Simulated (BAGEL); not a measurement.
**ROHF/6-31G(d) (density fitting with cc-pvqz-jkfit, spherical functions) run of CH6ClSi2 (SMILES C[Si]([SiH3])Cl)**

Aim: the energy change on altering one bond length of CH6ClSi2 at ROHF/6-31G* (density fitting with cc-pvqz-jkfit, spherical functions), from 2 runs. 

The results are computed with BAGEL 1.2.2.

## 1. The system as given

The species is CH6ClSi2 (10 atoms), meant as a doublet with charge 0. SMILES: `C[Si]([SiH3])Cl`. The coordinates come from a PBE0-D4/def2-TZVP relaxation.

Bond lengths: C1–Si2 1.872 Å, Si2–Si3 2.338 Å, Si2–Cl4 2.073 Å, C1–H5 1.093 Å, C1–H6 1.094 Å, C1–H7 1.092 Å, Si3–H8 1.485 Å, Si3–H9 1.490 Å, Si3–H10 1.489 Å. Some angles: C1–Si2–Si3 115.2°, C1–Si2–Cl4 108.2°, Si3–Si2–Cl4 108.6°, Si2–C1–H5 110.0°, Si2–C1–H6 110.4°, Si2–C1–H7 110.6°, Si2–Si3–H8 109.0°, Si2–Si3–H9 112.4°, Si2–Si3–H10 108.4°, H5–C1–H6 108.7°.

## 2. The energy at ROHF/6-31G(d) (density fitting with cc-pvqz-jkfit, spherical functions)

File input.json:

```json
{ "bagel" : [

{
  "title" : "molecule",
  "basis" : "6-31gs.json",
  "df_basis" : "cc-pvqz-jkfit",
  "angstrom" : true,
  "geometry" : [
    { "atom" : "C", "xyz" : [   -0.817600,    1.375900,   -0.759000 ] },
    { "atom" : "Si", "xyz" : [   -0.393400,   -0.447400,   -0.745400 ] },
    { "atom" : "Si", "xyz" : [    1.253500,   -1.073900,    0.791400 ] },
    { "atom" : "Cl", "xyz" : [   -2.123100,   -1.512600,   -0.330000 ] },
    { "atom" : "H", "xyz" : [    0.078700,    1.966200,   -0.965000 ] },
    { "atom" : "H", "xyz" : [   -1.223500,    1.680800,    0.209700 ] },
    { "atom" : "H", "xyz" : [   -1.561600,    1.592100,   -1.528300 ] },
    { "atom" : "H", "xyz" : [    1.490500,   -2.535600,    0.676400 ] },
    { "atom" : "H", "xyz" : [    0.871400,   -0.750900,    2.195100 ] },
    { "atom" : "H", "xyz" : [    2.508200,   -0.345800,    0.457800 ] }
  ]
},
{
  "title" : "rohf",
  "charge" : 0,
  "nopen" : 1
},
{
  "title" : "print",
  "file" : "orbitals.molden",
  "orbitals" : true
}

]}
```

The basis set 6-31G* is read from a file made from the Basis Set Exchange's data (not shown).

Run with:

```
$ BAGEL_NUM_THREADS=1 BAGEL input.json > input.out
```

Log:

```text
* using 1 threads per process

  ===============================================================
  ===============================================================

  *** Geometry ***

  { "atom" : "C", "xyz" : [     -1.545040,      2.600074,     -1.434302 ] },
  { "atom" : "Si", "xyz" : [     -0.743418,     -0.845463,     -1.408602 ] },
  { "atom" : "Si", "xyz" : [      2.368772,     -2.029377,      1.495529 ] },
  { "atom" : "Cl", "xyz" : [     -4.012078,     -2.858400,     -0.623610 ] },
  { "atom" : "H", "xyz" : [      0.148721,      3.715580,     -1.823586 ] },
  { "atom" : "H", "xyz" : [     -2.312080,      3.176252,      0.396276 ] },
  { "atom" : "H", "xyz" : [     -2.950996,      3.008633,     -2.888068 ] },
  { "atom" : "H", "xyz" : [      2.816637,     -4.791590,      1.278211 ] },
  { "atom" : "H", "xyz" : [      1.646707,     -1.418995,      4.148138 ] },
  { "atom" : "H", "xyz" : [      4.739811,     -0.653467,      0.865117 ] },

  Number of auxiliary basis functions:      856

  Since a DF basis is specified, we compute 2- and 3-index integrals:
    o Being stored without compression. Storage requirement is 0.044 GB

  Number of basis functions:       80
  Number of electrons      :       57

    * METHOD: MOLECULE                             0.70

  *** Open-shell HF ***

  === Nuclear Repulsion ===
   257.3895750347

      * DIIS with orbital gradients will be used.

  === ROHF iteration (6-31gs.json) ===
      0      -1078.57237150          0.02240596           0.31
      1      -1078.66930194          0.00903481           0.26
      2      -1078.68469331          0.00371389           0.26
      3      -1078.68785471          0.00108684           0.26
      4      -1078.68851897          0.00030362           0.29
      5      -1078.68867920          0.00013666           0.27
      6      -1078.68871280          0.00003109           0.26
      7      -1078.68873187          0.00001078           0.26
      8      -1078.68873534          0.00000278           0.26
      9      -1078.68873639          0.00000095           0.25
     10      -1078.68873664          0.00000038           0.25
     11      -1078.68873666          0.00000015           0.25
     12      -1078.68873667          0.00000008           0.25
     13      -1078.68873668          0.00000003           0.24
     14      -1078.68873668          0.00000001           0.25
     15      -1078.68873668          0.00000001           0.25
    * SCF iteration converged.

    * S^2 (ROHF) is 0.7500

    * Permanent dipole moment:
           (   -0.600479,    -0.696613,     0.131633) a.u.

    * METHOD: ROHF                                 4.41

    * METHOD: PRINT                                0.01

  ===============================================================
```

Wall time 5.4 s (1 thread of Intel Xeon 6975P-C (Granite Rapids), shared host); peak memory 0.19 GiB.

## 3. The distorted shape at the same level

File input.json:

```json
{ "bagel": [

{
  "title": "molecule",
  "basis": "6-31gs.json",
  "df_basis": "cc-pvqz-jkfit",
  "angstrom": "true",
  "geometry": [
    { "atom": "C", "xyz": [      -0.614648,       1.223448,      -1.243355 ] },
    { "atom": "Si", "xyz": [      -0.190448,      -0.599852,      -1.229755 ] },
    { "atom": "Si", "xyz": [       1.456452,      -1.226352,       0.307045 ] },
    { "atom": "Cl", "xyz": [      -1.920148,      -1.665052,      -0.814355 ] },
    { "atom": "H", "xyz": [       0.281652,       1.813748,      -1.449355 ] },
    { "atom": "H", "xyz": [      -1.223500,       1.680800,       0.209700 ] },
    { "atom": "H", "xyz": [      -1.358648,       1.439648,      -2.012655 ] },
    { "atom": "H", "xyz": [       1.693452,      -2.688052,       0.192045 ] },
    { "atom": "H", "xyz": [       1.074352,      -0.903352,       1.710745 ] },
    { "atom": "H", "xyz": [       2.711152,      -0.498252,      -0.026555 ] }
  ]
},

{
  "title": "rohf",
  "nopen": 1
},

{
  "title": "print",
  "file": "orbitals.molden",
  "orbitals": "true"
}

]}
```

The basis set 6-31G* is read from a file made from the Basis Set Exchange's data (not shown).

Run with:

```
$ BAGEL_NUM_THREADS=1 BAGEL input.json > input.out
```

Log:

```text
* using 1 threads per process

  ===============================================================
  ===============================================================

  *** Geometry ***

  { "atom" : "C", "xyz" : [     -1.161516,      2.311982,     -2.349600 ] },
  { "atom" : "Si", "xyz" : [     -0.359895,     -1.133556,     -2.323900 ] },
  { "atom" : "Si", "xyz" : [      2.752295,     -2.317469,      0.580231 ] },
  { "atom" : "Cl", "xyz" : [     -3.628554,     -3.146492,     -1.538908 ] },
  { "atom" : "H", "xyz" : [      0.532245,      3.427487,     -2.738884 ] },
  { "atom" : "H", "xyz" : [     -2.312080,      3.176252,      0.396276 ] },
  { "atom" : "H", "xyz" : [     -2.567473,      2.720540,     -3.803367 ] },
  { "atom" : "H", "xyz" : [      3.200160,     -5.079682,      0.362912 ] },
  { "atom" : "H", "xyz" : [      2.030231,     -1.707088,      3.232840 ] },
  { "atom" : "H", "xyz" : [      5.123335,     -0.941560,     -0.050182 ] },

  Number of auxiliary basis functions:      856

  Since a DF basis is specified, we compute 2- and 3-index integrals:
    o Being stored without compression. Storage requirement is 0.044 GB

  Number of basis functions:       80
  Number of electrons      :       57

    * METHOD: MOLECULE                             0.64

  *** Open-shell HF ***

  === Nuclear Repulsion ===
   255.6023336081

      * DIIS with orbital gradients will be used.

  === ROHF iteration (6-31gs.json) ===
      0      -1078.48590193          0.02170417           0.29
      1      -1078.58160491          0.00966673           0.25
      2      -1078.59928160          0.00449277           0.25
      3      -1078.60367357          0.00129915           0.24
      4      -1078.60472614          0.00045625           0.27
      5      -1078.60498912          0.00019750           0.25
      6      -1078.60504195          0.00004118           0.24
      7      -1078.60508268          0.00001491           0.24
      8      -1078.60508876          0.00000477           0.24
      9      -1078.60509009          0.00000170           0.24
     10      -1078.60509048          0.00000079           0.25
     11      -1078.60509056          0.00000033           0.24
     12      -1078.60509059          0.00000014           0.25
     13      -1078.60509059          0.00000006           0.24
     14      -1078.60509060          0.00000002           0.25
     15      -1078.60509060          0.00000001           0.24
     16      -1078.60509060          0.00000000           0.24
    * SCF iteration converged.

    * S^2 (ROHF) is 0.7500

    * Permanent dipole moment:
           (   -0.703730,    -0.563850,     0.286212) a.u.

    * METHOD: ROHF                                 4.48

    * METHOD: PRINT                                0.01

  ===============================================================
```

It took 5.4 s on 1 thread of Intel Xeon 6975P-C (Granite Rapids), shared host; peak memory 0.19 GiB.

## 4. Summary of results

At ROHF/6-31G* (density fitting with cc-pvqz-jkfit, spherical functions):

| quantity | value |
| --- | --- |
| first shape: total energy | -1078.68874 Eh |
| first shape: dipole moment | 2.36 D |
| first shape: ⟨S²⟩ | 0.750 |
| distorted shape: total energy | -1078.60509 Eh |
| distorted shape: dipole moment | 2.40 D |
| distorted shape: ⟨S²⟩ | 0.750 |
| energy change with the C1–H6 bond stretched from 1.094 to 1.641 Å | 2.276 eV |

In words: With the C1–H6 bond stretched from 1.094 to 1.641 Å the energy rises by 2.28 eV (52 kcal/mol). The first shape isn't relaxed at this level, so the change isn't measured from a minimum.
